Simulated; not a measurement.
# SrP4: a trial structure relaxed, part 2 of 3

The task: take a trial cell of SrP4 to zero force and stress.

DFT PBE, scalar-relativistic, plane waves, PAW. Earlier steps stand in the parts before.

## Step 5: The kicked end on a coarse mesh

The end of the kicked run is made exact in the group found at a tolerance of 0.05 Å and reduced to its primitive cell.

File input.yaml:

```yaml
crystal:
  lattice:
    - [4.7009591218, 0.0, 0.0]
    - [-0.4648818718, 4.7843908243, 0.0]
    - [-0.1712355687, -1.1689360716, 11.0540105628]
  atoms:
    - { symbol: Sr, position: [0.7090704614, 0.5322971393, 0.6999450591] }
    - { symbol: Sr, position: [0.4608849328, 0.5776429709, 0.1493415124] }
    - { symbol: P, position: [0.2887145449, 0.4864626053, 0.4435411218] }
    - { symbol: P, position: [0.8685798861, 0.2870487919, 0.9546032967] }
    - { symbol: P, position: [0.2588063816, 0.9847467004, 0.6744080098] }
    - { symbol: P, position: [0.2166812745, 0.0686801052, 0.3335832647] }
    - { symbol: P, position: [0.1870677637, 0.6112828938, 0.8979078819] }
    - { symbol: P, position: [0.9596690585, 0.405487484, 0.3011201324] }
    - { symbol: P, position: [0.0449753361, 0.1166353462, 0.5280184681] }
    - { symbol: P, position: [0.0055503604, 0.9297159631, 0.0175312531] }
basis:
  ecutwfc: 420
kpoints:
  mp_grid: { grid: [4, 4, 2] }
hamiltonian:
  xc: pbe
scf:
  occupations: { method: gaussian, width: 0.1 }
  lower_state_search: "off"
output:
  forces: true
  stress: true
  eigenvalues: true
```

The run is started by

```
$ dft run input.yaml --threads 1 --pin off --max-ram 2560MiB --backend cpu --events-out ev --progress --plain --runs-dir out
```

The log of the run, shortened:

```text
[...]
SCF converged after 9 iterations
Free energy (F): -13136.577623 eV
[...]
E sigma→0 (E₀):  -13136.571594 eV
Entropy (-TS):   -0.012059 eV (-1.206 meV/atom)
Fermi energy:    6.135621 eV
[...]
--- Forces (eV/Å), atoms counted from 1 ---
  atom   1  Sr    -0.24138406     0.09433021    -0.06159380
  atom   2  Sr     0.28437515     0.10487170    -0.35237611
  atom   3  P     -0.04575779    -0.00582501     0.01845055
[...]
  atom   5  P      0.18691745    -0.09537494     0.06116426
  atom   6  P     -0.03413759     0.04542430    -0.24957678
  atom   7  P      0.20725665    -0.13418210    -0.16226319
  atom   8  P     -0.04314220    -0.07127428     0.14369692
[...]
--- Stress (GPa, compression-positive) ---
       -0.615603      -1.160713       0.288841
       -1.160713       2.031611      -0.950234
        0.288841      -0.950234       1.277160
  P = ⅓ Tr σ = 0.8977 GPa (8.977 kbar)
--- Band table (eV; the first three rows and the last of 20) ---
[...]
```

Wall time 14 s (1 thread of AMD EPYC 7B13 (Zen 3), shared host); peak memory 0.51 GiB.

From the probe: pressure 0.9 GPa, largest force 1.09 eV/Å, gap on this mesh none (metal). A guess like this is first relaxed loosely on the coarse mesh.

## Step 6: Coarse relaxation (after the kick)

Edit input.yaml of step 5 so:

```diff
@@ -29 +29,6 @@
   eigenvalues: true
+relax:
+  adjacent_minimum: "off"
+  f_tol: 0.04
+  max_steps: 70
+  cell: { stress_tol: 0.4 }
```

The run is started by

```
$ dft run input.yaml --threads 1 --pin off --max-ram 2560MiB --backend cpu --events-out ev --progress --plain --runs-dir out
```

The log of the run:

```text
Warning: RAYON_NUM_THREADS=1 ignored (pool sized by the plan → 1); use --threads N
[... 9 set-up lines as earlier in the session ...]
Crystal: 10 atoms, lattice volume = 248.618 Å³
Basis set: ecut = 420 eV, 4845 PW (Γ), exchange–correlation on 64×72×150 points (8 copies of the dense FFT grid, shifted against one another)
Bands: 40, of which v1, the nominal top of the filled ones, is band 30 counted from 1 (29 counted from 0)
Symmetry: 1 space group operations
Space group: P1 (ITA 1), of the structure as read, at distance tolerance 6.3e-5 Å
k-points: 20 of 32 (time reversal used)
[... 8 set-up lines as earlier in the session ...]
SCF iter   1: F=—  HF=-13136.589979 eV  |F-HF|=—  |Δ(HF+E_count)|=         —  Δρ=4.30e-3  dr2=8.67e-2  ethr=1.77e-3  ⟨swp⟩=14.2  Hψ=6187  notcnv=0
preconditioner: auto → Kerker (q_TF=auto, 2.153 Å⁻¹)  [metal: Δε(μ)=0.065 eV  Ē_g=10.526 eV  σ=0.100 eV  W_gap=0.36  n_scr=44 (ndim 8)  ℏωp=17.6 eV  f_vac=0.001  D(μ)=2.39/eV (n_scr^D=4)]
SCF iter   2: F=—  HF=-13136.580737 eV  |F-HF|=—  |Δ(HF+E_count)|=   9.24e-3  Δρ=2.41e-3  dr2=3.30e-2  ethr=1.44e-4  ⟨swp⟩=2.0  Hψ=1375  notcnv=0  defer=1
SCF iter   3: F=—  HF=-13136.577742 eV  |F-HF|=—  |Δ(HF+E_count)|=   3.00e-3  Δρ=5.19e-4  dr2=2.47e-3  ethr=5.49e-5  ⟨swp⟩=2.2  Hψ=1102  notcnv=0  defer=1
SCF iter   4: F=—  HF=-13136.577652 eV  |F-HF|=—  |Δ(HF+E_count)|=   9.00e-5  Δρ=2.19e-4  dr2=8.60e-4  ethr=4.12e-6  ⟨swp⟩=2.0  Hψ=942  notcnv=0  defer=1
SCF iter   5: F=—  HF=-13136.577618 eV  |F-HF|=—  |Δ(HF+E_count)|=   3.36e-5  Δρ=9.89e-5  dr2=9.76e-5  ethr=1.43e-6  ⟨swp⟩=2.6  Hψ=1092  notcnv=0  defer=1
SCF iter   6: F=—  HF=-13136.577621 eV  |F-HF|=—  |Δ(HF+E_count)|=   3.00e-6  Δρ=4.35e-5  dr2=2.86e-5  ethr=1.63e-7  ⟨swp⟩=2.7  Hψ=1312  notcnv=0  defer=5
SCF iter   7: F=—  HF=-13136.577623 eV  |F-HF|=—  |Δ(HF+E_count)|=   1.65e-6  Δρ=1.70e-5  dr2=3.24e-6  ethr=4.77e-8  ⟨swp⟩=2.4  Hψ=1065  notcnv=0  defer=5
SCF iter   8: F=—  HF=-13136.577623 eV  |F-HF|=—  |Δ(HF+E_count)|=   4.68e-7  Δρ=6.63e-6  dr2=3.84e-7  ethr=5.39e-9  ⟨swp⟩=2.2  Hψ=1149  notcnv=0  defer=5
SCF iter   9: F=-13136.577623 eV  HF=-13136.577623 eV  |F-HF|=3.44e-8  |Δ(HF+E_count)|=   7.65e-8  Δρ=2.51e-6  dr2=7.17e-8  ethr=1.67e-10  ⟨swp⟩=16.8  Hψ=5120  notcnv=0
SCF 1 converged in 9 iterations: F = -13136.577623 eV  dr2 = 7.17e-8
relax step   1: F+E_penalty+E_count = -13136.57762334 eV  Δ(F+E_penalty+E_count) = +0.000e0 eV  max|allowed force component| = 9.670e-1 eV/Å  Δτ_max = 0.0000 Å  P = +0.898 GPa  Ω = 248.618 Å³  (9 SCF iters, dr2 threshold 1.00e-7 eV, accepted)
Crystal: 10 atoms, lattice volume = 249.116 Å³
Basis set: ecut = 420 eV, 4881 PW (Γ), exchange–correlation on 64×72×150 points (8 copies of the dense FFT grid, shifted against one another)
[... 2 set-up lines as earlier in the session ...]
iter 1 solved again at ethr=2.39e-4 eV; its pass at ethr=3.10e-3 eV (dr2=1.43e-1 eV) is discarded
SCF iter   1: F=—  HF=-13136.787801 eV  |F-HF|=—  |Δ(HF+E_count)|=         —  Δρ=5.01e-3  dr2=1.46e-1  ethr=2.39e-4  ⟨swp⟩=1.2  Hψ=5670  notcnv=0
preconditioner: auto → Kerker (q_TF=auto, 2.152 Å⁻¹)  [metal: Δε(μ)=0.084 eV  Ē_g=10.498 eV  σ=0.100 eV  W_gap=0.44  n_scr=42 (ndim 8)  ℏωp=17.6 eV  f_vac=0.000  D(μ)=2.90/eV (n_scr^D=10)]
SCF iter   2: F=—  HF=-13136.770973 eV  |F-HF|=—  |Δ(HF+E_count)|=   1.68e-2  Δρ=2.90e-3  dr2=5.37e-2  ethr=2.39e-4  ⟨swp⟩=1.1  Hψ=814  notcnv=0
SCF iter   3: F=—  HF=-13136.760492 eV  |F-HF|=—  |Δ(HF+E_count)|=   1.05e-2  Δρ=5.59e-4  dr2=3.42e-3  ethr=8.95e-5  ⟨swp⟩=2.0  Hψ=1312  notcnv=0
SCF iter   4: F=—  HF=-13136.760511 eV  |F-HF|=—  |Δ(HF+E_count)|=   1.88e-5  Δρ=2.80e-4  dr2=6.66e-4  ethr=5.70e-6  ⟨swp⟩=2.0  Hψ=1168  notcnv=0
SCF iter   5: F=—  HF=-13136.760502 eV  |F-HF|=—  |Δ(HF+E_count)|=   8.90e-6  Δρ=1.17e-4  dr2=1.08e-4  ethr=1.11e-6  ⟨swp⟩=2.6  Hψ=1435  notcnv=0
SCF iter   6: F=—  HF=-13136.760499 eV  |F-HF|=—  |Δ(HF+E_count)|=   3.22e-6  Δρ=4.48e-5  dr2=2.66e-5  ethr=1.80e-7  ⟨swp⟩=2.4  Hψ=1380  notcnv=0
SCF iter   7: F=—  HF=-13136.760501 eV  |F-HF|=—  |Δ(HF+E_count)|=   2.02e-6  Δρ=2.00e-5  dr2=3.24e-6  ethr=4.44e-8  ⟨swp⟩=2.5  Hψ=1377  notcnv=0
SCF iter   8: F=-13136.760501 eV  HF=-13136.760501 eV  |F-HF|=1.98e-7  |Δ(HF+E_count)|=   3.51e-7  Δρ=8.69e-6  dr2=6.40e-7  ethr=1.67e-9  ⟨swp⟩=13.1  Hψ=4801  notcnv=0
SCF 2 converged in 8 iterations: F = -13136.760501 eV  dr2 = 6.40e-7
relax step   2: F+E_penalty+E_count = -13136.76050107 eV  Δ(F+E_penalty+E_count) = -1.829e-1 eV  max|allowed force component| = 2.178e-1 eV/Å  Δτ_max = 0.0973 Å  P = +0.155 GPa  Ω = 249.116 Å³  energy of the carried Pulay correction = -4.186e-5 eV  (8 SCF iters, dr2 threshold 1.00e-6 eV, accepted)
Crystal: 10 atoms, lattice volume = 247.332 Å³
Basis set: ecut = 420 eV, 4849 PW (Γ), exchange–correlation on 64×72×150 points (8 copies of the dense FFT grid, shifted against one another)
iter 1 solved again at ethr=6.21e-5 eV; its pass at ethr=3.10e-3 eV (dr2=3.72e-2 eV) is discarded
SCF iter   1: F=—  HF=-13136.816262 eV  |F-HF|=—  |Δ(HF+E_count)|=         —  Δρ=4.16e-3  dr2=3.78e-2  ethr=6.21e-5  ⟨swp⟩=2.3  Hψ=5625  notcnv=0
preconditioner: auto → Kerker (q_TF=auto, 2.155 Å⁻¹)  [metal: Δε(μ)=0.071 eV  Ē_g=10.488 eV  σ=0.100 eV  W_gap=0.38  n_scr=40 (ndim 8)  ℏωp=17.7 eV  f_vac=0.000  D(μ)=3.01/eV (n_scr^D=10)]
SCF iter   2: F=—  HF=-13136.812005 eV  |F-HF|=—  |Δ(HF+E_count)|=   4.26e-3  Δρ=2.45e-3  dr2=1.46e-2  ethr=6.21e-5  ⟨swp⟩=1.0  Hψ=800  notcnv=0
SCF iter   3: F=—  HF=-13136.810080 eV  |F-HF|=—  |Δ(HF+E_count)|=   1.93e-3  Δρ=4.03e-4  dr2=6.19e-4  ethr=2.43e-5  ⟨swp⟩=2.1  Hψ=1316  notcnv=0
SCF iter   4: F=—  HF=-13136.810103 eV  |F-HF|=—  |Δ(HF+E_count)|=   2.31e-5  Δρ=1.46e-4  dr2=1.74e-4  ethr=1.03e-6  ⟨swp⟩=2.0  Hψ=1319  notcnv=0
SCF iter   5: F=—  HF=-13136.810083 eV  |F-HF|=—  |Δ(HF+E_count)|=   2.06e-5  Δρ=5.77e-5  dr2=3.54e-5  ethr=2.90e-7  ⟨swp⟩=2.6  Hψ=1339  notcnv=0
SCF iter   6: F=—  HF=-13136.810082 eV  |F-HF|=—  |Δ(HF+E_count)|=   5.51e-7  Δρ=1.99e-5  dr2=4.20e-6  ethr=5.90e-8  ⟨swp⟩=2.2  Hψ=1340  notcnv=0
SCF iter   7: F=—  HF=-13136.810082 eV  |F-HF|=—  |Δ(HF+E_count)|=   2.87e-7  Δρ=9.71e-6  dr2=1.07e-6  ethr=1.67e-9  ⟨swp⟩=13.8  Hψ=4878  notcnv=0
SCF iter   8: F=-13136.810082 eV  HF=-13136.810082 eV  |F-HF|=4.01e-8  |Δ(HF+E_count)|=   1.04e-8  Δρ=3.98e-6  dr2=1.18e-7  ethr=1.67e-9  ⟨swp⟩=5.2  Hψ=2736  notcnv=0
SCF 3 converged in 8 iterations: F = -13136.810082 eV  dr2 = 1.18e-7
relax step   3: F+E_penalty+E_count = -13136.81008239 eV  Δ(F+E_penalty+E_count) = -4.958e-2 eV  max|allowed force component| = 1.386e-1 eV/Å  Δτ_max = 0.0806 Å  P = -0.066 GPa  Ω = 247.332 Å³  energy of the carried Pulay correction = +1.087e-4 eV  (8 SCF iters, dr2 threshold 1.00e-6 eV, accepted)
[... from here on, the SCF cycles and remarks between the steps are left out ...]
relax step   4: F+E_penalty+E_count = -13136.86015778 eV  Δ(F+E_penalty+E_count) = -5.008e-2 eV  max|allowed force component| = 2.837e-1 eV/Å  Δτ_max = 0.1332 Å  P = -0.030 GPa  Ω = 243.144 Å³  energy of the carried Pulay correction = +4.664e-4 eV  (8 SCF iters, dr2 threshold 1.00e-6 eV, accepted)
relax step   5: F+E_penalty+E_count = -13136.91955596 eV  Δ(F+E_penalty+E_count) = -5.940e-2 eV  max|allowed force component| = 3.655e-1 eV/Å  Δτ_max = 0.1895 Å  P = +0.080 GPa  Ω = 237.827 Å³  energy of the carried Pulay correction = +9.295e-4 eV  (8 SCF iters, dr2 threshold 1.00e-6 eV, accepted)
relax step   6: F+E_penalty+E_count = -13136.96801217 eV  Δ(F+E_penalty+E_count) = -4.846e-2 eV  max|allowed force component| = 5.370e-1 eV/Å  Δτ_max = 0.1946 Å  P = +0.364 GPa  Ω = 232.986 Å³  energy of the carried Pulay correction = +1.360e-3 eV  (8 SCF iters, dr2 threshold 1.00e-6 eV, accepted)
relax step   7: F+E_penalty+E_count = -13137.04946805 eV  Δ(F+E_penalty+E_count) = -8.146e-2 eV  max|allowed force component| = 6.546e-1 eV/Å  Δτ_max = 0.1948 Å  P = -0.134 GPa  Ω = 235.895 Å³  energy of the carried Pulay correction = +1.100e-3 eV  (7 SCF iters, dr2 threshold 1.00e-6 eV, accepted)
relax step   8: F+E_penalty+E_count = -13137.24934880 eV  Δ(F+E_penalty+E_count) = -1.999e-1 eV  max|allowed force component| = 6.199e-1 eV/Å  Δτ_max = 0.2000 Å  P = +0.311 GPa  Ω = 234.710 Å³  energy of the carried Pulay correction = +1.206e-3 eV  (8 SCF iters, dr2 threshold 1.00e-6 eV, accepted)
relax step   9: F+E_penalty+E_count = -13137.38855357 eV  Δ(F+E_penalty+E_count) = -1.392e-1 eV  max|allowed force component| = 6.821e-1 eV/Å  Δτ_max = 0.1993 Å  P = +0.205 GPa  Ω = 234.906 Å³  energy of the carried Pulay correction = +1.188e-3 eV  (7 SCF iters, dr2 threshold 1.00e-6 eV, accepted)
relax step  10: F+E_penalty+E_count = -13137.38101939 eV  Δ(F+E_penalty+E_count) = +7.534e-3 eV  max|allowed force component| = 4.389e-1 eV/Å  Δτ_max = 0.2000 Å  P = +0.022 GPa  Ω = 235.085 Å³  energy of the carried Pulay correction = +1.172e-3 eV  (8 SCF iters, dr2 threshold 1.00e-6 eV, rejected (line search))
relax step  11: F+E_penalty+E_count = -13137.43924415 eV  Δ(F+E_penalty+E_count) = -5.069e-2 eV  max|allowed force component| = 2.777e-1 eV/Å  Δτ_max = 0.0992 Å  P = -0.337 GPa  Ω = 235.692 Å³  energy of the carried Pulay correction = +1.118e-3 eV  (10 SCF iters, accepted)
relax step  12: F+E_penalty+E_count = -13137.46244369 eV  Δ(F+E_penalty+E_count) = -2.320e-2 eV  max|allowed force component| = 1.306e-1 eV/Å  Δτ_max = 0.0972 Å  P = -0.102 GPa  Ω = 235.473 Å³  energy of the carried Pulay correction = +1.138e-3 eV  (7 SCF iters, dr2 threshold 1.00e-6 eV, accepted)
relax step  13: F+E_penalty+E_count = -13137.47242371 eV  Δ(F+E_penalty+E_count) = -9.980e-3 eV  max|allowed force component| = 8.973e-2 eV/Å  Δτ_max = 0.0749 Å  P = -0.012 GPa  Ω = 234.589 Å³  energy of the carried Pulay correction = +1.217e-3 eV  (7 SCF iters, dr2 threshold 1.00e-6 eV, accepted)
relax step  14: F+E_penalty+E_count = -13137.46132141 eV  Δ(F+E_penalty+E_count) = +1.110e-2 eV  max|allowed force component| = 1.273e-1 eV/Å  Δτ_max = 0.1616 Å  P = -0.150 GPa  Ω = 235.224 Å³  energy of the carried Pulay correction = +1.160e-3 eV  (7 SCF iters, dr2 threshold 5.03e-7 eV, rejected (line search))
relax step  15: F+E_penalty+E_count = -13137.47991765 eV  Δ(F+E_penalty+E_count) = -7.494e-3 eV  max|allowed force component| = 3.431e-2 eV/Å  Δτ_max = 0.0654 Å  P = +0.008 GPa  Ω = 234.336 Å³  energy of the carried Pulay correction = +1.239e-3 eV  (9 SCF iters, accepted)
[... 1 set-up line as earlier in the session ...]
iter 1 solved again at ethr=1.18e-6 eV; its pass at ethr=3.10e-3 eV (dr2=7.06e-4 eV) is discarded
SCF iter   1: F=—  HF=-13137.491634 eV  |F-HF|=—  |Δ(HF+E_count)|=         —  Δρ=2.27e-4  dr2=1.28e-5  ethr=1.18e-6  ⟨swp⟩=4.0  Hψ=7977  notcnv=0
preconditioner: auto → Kerker (q_TF=auto, 2.174 Å⁻¹)  [metal: Δε(μ)=0.062 eV  Ē_g=10.591 eV  σ=0.100 eV  W_gap=0.34  n_scr=38 (ndim 8)  ℏωp=18.2 eV  f_vac=0.000  D(μ)=3.79/eV (n_scr^D=22)]
SCF iter   2: F=—  HF=-13137.491691 eV  |F-HF|=—  |Δ(HF+E_count)|=   5.76e-5  Δρ=1.22e-4  dr2=3.76e-6  ethr=2.13e-8  ⟨swp⟩=3.5  Hψ=1667  notcnv=0
SCF iter   3: F=—  HF=-13137.491879 eV  |F-HF|=—  |Δ(HF+E_count)|=   1.88e-4  Δρ=2.84e-6  dr2=1.06e-8  ethr=6.27e-9  ⟨swp⟩=2.0  Hψ=1251  notcnv=0
SCF iter   4: F=-13137.491879 eV  HF=-13137.491879 eV  |F-HF|=3.86e-10  |Δ(HF+E_count)|=   7.33e-9  Δρ=1.26e-6  dr2=2.26e-9  ethr=1.07e-11  ⟨swp⟩=13.7  Hψ=4822  notcnv=0
SCF 16 converged in 4 iterations: F = -13137.491879 eV  dr2 = 2.26e-9
relax step  16: F+E_penalty+E_count = -13137.49187893 eV  Δ(F+E_penalty+E_count) = -1.196e-2 eV  max|allowed force component| = 3.406e-2 eV/Å  Δτ_max = 0.0000 Å  P = +0.085 GPa  Ω = 234.336 Å³  stress off target by 2.39e-1 GPa  SCF on the basis re-selected at this cell (its energy is not comparable with the rows above)  (4 SCF iters)
basis re-selected at this cell: Δ(F+E_penalty+E_count) = -1.196e-2 eV, ΔP = +0.077 GPa vs the last step (what re-selecting the basis moved, of the pressure what is left beyond the Pulay correction that the steps carried, after the strain that the cell walked since its last selection, with what the two solves' SCF thresholds leave and, on support functions, any second-order correction that the steps lacked; it is no measure of the basis error at this ecutwfc). This SCF's stress stands 2.39e-1 GPa from its target on what of the cell is left free (relax.cell.stress_tol is 4.00e-1 GPa) and its largest allowed force component is 3.41e-2 eV/Å (relax.f_tol is 4.00e-2 eV/Å): within both
SCF converged after 4 iterations
Free energy (F): -13137.491879 eV
Harris-Foulkes:  -13137.491879 eV  (|F-HF|=3.86e-10)
Internal energy: -13137.472921 eV  (E = F + TS)
E sigma→0 (E₀):  -13137.482400 eV
Entropy (-TS):   -0.018958 eV (-1.896 meV/atom)
Fermi energy:    6.821832 eV
--- Per-component energies (eV) ---
  E_band       = -185.959462
  E_kinetic    = 1048.819155
  E_local      = -1930.538959  (includes V_loc(G=0)·N_el)
  E_nonlocal   = 674.206464
  E_hartree    = 485.480186
  E_xc         = -837.011105
  E_vxc        = -808.123403  (∫ρ·V_xc dr)
  E_paw        = -9943.742243  (= ΣΔE_a)
  E_vpaw       = -141.283114  (= ΣTr[D̂ρ^β])
  E_aug_tail   = 0.000023  (compensation charges beyond the density's cutoff)
  E_ewald      = -2634.686442
  E_smearing   = -0.018958  (= −TS)
  E_closure    = -0.000000  (closes the sum)
  Σ components = -13137.491879   (vs F -13137.491879, Δ=0.00e0)
--- Forces (eV/Å), atoms counted from 1 ---
  atom   1  Sr     0.00955537     0.00141595    -0.01308278
  atom   2  Sr    -0.00109197    -0.01234374     0.00886504
  atom   3  P     -0.00814442     0.00562189    -0.01083103
  atom   4  P     -0.00314162    -0.01429850     0.02095921
  atom   5  P      0.01815397    -0.02675466     0.01083302
  atom   6  P      0.00371415     0.00739028    -0.03405937
  atom   7  P      0.00252943     0.00050241    -0.00998318
  atom   8  P     -0.02236258     0.00067511     0.02600761
  atom   9  P      0.00085565     0.02937269     0.00777418
  atom  10  P     -0.00006572     0.00842162    -0.00648756
  max |Σ_I F_I| component: 4.86e-6 eV/Å
--- Stress (GPa, compression-positive) ---
        0.035188      -0.070234       0.074210
       -0.070234       0.158843      -0.066197
        0.074211      -0.066197       0.061708
  P = ⅓ Tr σ = 0.0852 GPa (0.852 kbar)
--- Band table (eV; the first three rows and the last of 20) ---
  k-point 0: bands = ["-28.4739", "-28.4103", "-10.6138", "-10.5113", "-10.4843", "-10.4758", "-10.4563", "-10.4093", "-7.7132", "-6.4162", "-5.1004", "-3.1846", "-2.2952", "-1.8308", "-1.5931", "-0.3666", "1.0577", "1.9933", "2.3649", "2.5630", "3.2060", "3.4148", "3.8734", "4.1022", "4.3748", "4.8763", "5.3552", "5.5359", "5.8470", "6.1299", "6.3665", "8.1615", "8.3572", "8.7228", "9.0139", "9.3242", "9.7102", "10.0080", "10.1930", "10.4460"]
  k-point 1: bands = ["-28.4739", "-28.4103", "-10.6097", "-10.5093", "-10.4839", "-10.4822", "-10.4571", "-10.4097", "-7.6939", "-6.4809", "-5.0075", "-3.1966", "-2.4489", "-1.8825", "-1.4020", "-0.3909", "1.1070", "1.9313", "2.3650", "2.5469", "3.3553", "3.4958", "3.6707", "4.1494", "4.4362", "4.8254", "5.4596", "5.5666", "5.8079", "5.8860", "6.3300", "7.8644", "8.1216", "8.8077", "9.4163", "9.6898", "9.8215", "10.0677", "10.3659", "10.4646"]
  k-point 2: bands = ["-28.4735", "-28.4100", "-10.6080", "-10.5130", "-10.5050", "-10.4821", "-10.4652", "-10.4126", "-7.4410", "-6.1279", "-5.2115", "-3.8870", "-3.6312", "-1.9695", "-0.5710", "-0.2612", "1.7046", "2.1609", "2.3972", "2.8381", "3.2074", "3.7275", "3.7900", "4.4626", "4.6357", "4.8036", "5.1703", "5.5983", "5.9240", "6.1088", "6.4531", "8.0188", "8.4275", "8.9028", "9.3936", "9.4831", "9.7667", "9.9887", "10.3432", "10.5401"]
  k-point 19: bands = ["-28.4719", "-28.4084", "-10.6232", "-10.5379", "-10.5122", "-10.5014", "-10.4527", "-10.4390", "-6.9621", "-5.7072", "-5.2952", "-4.9481", "-3.4654", "-2.9192", "-0.1746", "0.0763", "1.1078", "1.8172", "2.2377", "2.5569", "3.1507", "3.4240", "3.6945", "4.3045", "4.9960", "5.2908", "5.4762", "5.8817", "5.9917", "7.5891", "7.7748", "8.1585", "8.4410", "8.8408", "8.9788", "9.9183", "10.1826", "10.3989", "10.6799", "11.0805"]
--- Relaxed structure (15 steps of the walk, 13 accepted, 1 SCFs on fresh bases) ---
  F+E_penalty+E_count = -13137.49187893 eV   max|allowed force component| = 3.406e-2 eV/Å   (the final SCF, on the basis selected at the relaxed cell)
  cell:  # Å, volume = 234.3363 Å³
    - [4.765306141404096, -0.3908991995582472, 0.006454212325240399]
    - [-0.8690820057044693, 4.85372853959058, -0.5199615775660297]
    - [-0.06120214912692243, -2.3620547684147155, 10.539208766095065]
  atoms:
    - { symbol: Sr, position: [0.715086235661023, 0.5987356467697607, 0.7152674057979027] }
    - { symbol: Sr, position: [0.49745457970065093, 0.5562109341056479, 0.1564872916679789] }
    - { symbol: P, position: [0.3171066682129672, 0.5894804377366796, 0.47502970733438127] }
    - { symbol: P, position: [0.8746601354619196, 0.22712112155098807, 0.9456155183888966] }
    - { symbol: P, position: [0.26911237043874836, 0.9738001181236735, 0.6388547748830853] }
    - { symbol: P, position: [0.09289588724093734, -0.006563791987755696, 0.3054553838243837] }
    - { symbol: P, position: [0.20161947600647084, 0.57465408394955, 0.8969296243569811] }
    - { symbol: P, position: [0.9585546276651964, 0.39635495173714297, 0.32028524195410607] }
    - { symbol: P, position: [0.060058434303324665, 0.1704719484484375, 0.5238894332958242] }
    - { symbol: P, position: [0.013451585308762656, 0.9197345496658748, 0.02218561849646006] }
```

Run time: 4 min. Hardware: 1 thread of AMD EPYC 7B13 (Zen 3), shared host; peak memory 0.55 GiB.

Step by step:

| step | E - E(step 1) (eV/cell) | largest force component (eV/Å) | pressure (GPa) | volume (Å³) |
| --- | --- | --- | --- | --- |
| 1 | 0.0000 | 0.9670 | 0.90 | 248.62 |
| 2 | -0.1829 | 0.2178 | 0.15 | 249.12 |
| 3 | -0.2325 | 0.1386 | -0.07 | 247.33 |
| 4 | -0.2825 | 0.2837 | -0.03 | 243.14 |
| 5 | -0.3419 | 0.3655 | 0.08 | 237.83 |
| 6 | -0.3904 | 0.5370 | 0.36 | 232.99 |
| 7 | -0.4718 | 0.6546 | -0.13 | 235.89 |
| 8 | -0.6717 | 0.6199 | 0.31 | 234.71 |
| 9 | -0.8109 | 0.6821 | 0.21 | 234.91 |
| 10 | -0.8034 | 0.4389 | 0.02 | 235.08 |
| 11 | -0.8616 | 0.2777 | -0.34 | 235.69 |
| 12 | -0.8848 | 0.1306 | -0.10 | 235.47 |
| 13 | -0.8948 | 0.0897 | -0.01 | 234.59 |
| 14 | -0.8837 | 0.1273 | -0.15 | 235.22 |
| 15 | -0.9023 | 0.0343 | 0.01 | 234.34 |
| 16 | -0.9143 | 0.0341 | 0.09 | 234.34 |

Step 1 is the start. Step 16 repeats the geometry before it on a plane-wave basis chosen anew for that cell, so its energy need not be comparable with the rows above. Steps 10, 14 were tried and not accepted.

|  | before | after | change |
| --- | --- | --- | --- |
| a (Å) | 4.701 | 4.781 | +1.7 % |
| b (Å) | 4.807 | 4.958 | +3.1 % |
| c (Å) | 11.117 | 10.801 | -2.8 % |
| α (°) | 95.92 | 108.39 | +13.0 % |
| β (°) | 90.88 | 89.22 | -1.8 % |
| γ (°) | 95.55 | 104.77 | +9.6 % |
| volume (Å³/atom) | 24.86 | 23.43 | -5.7 % |
| shortest distance (Å) | 2.074 | 2.185 | +5.3 % |
| space group (0.01 Å) | P1 | P1 | same |

[end of part 2 of 3]
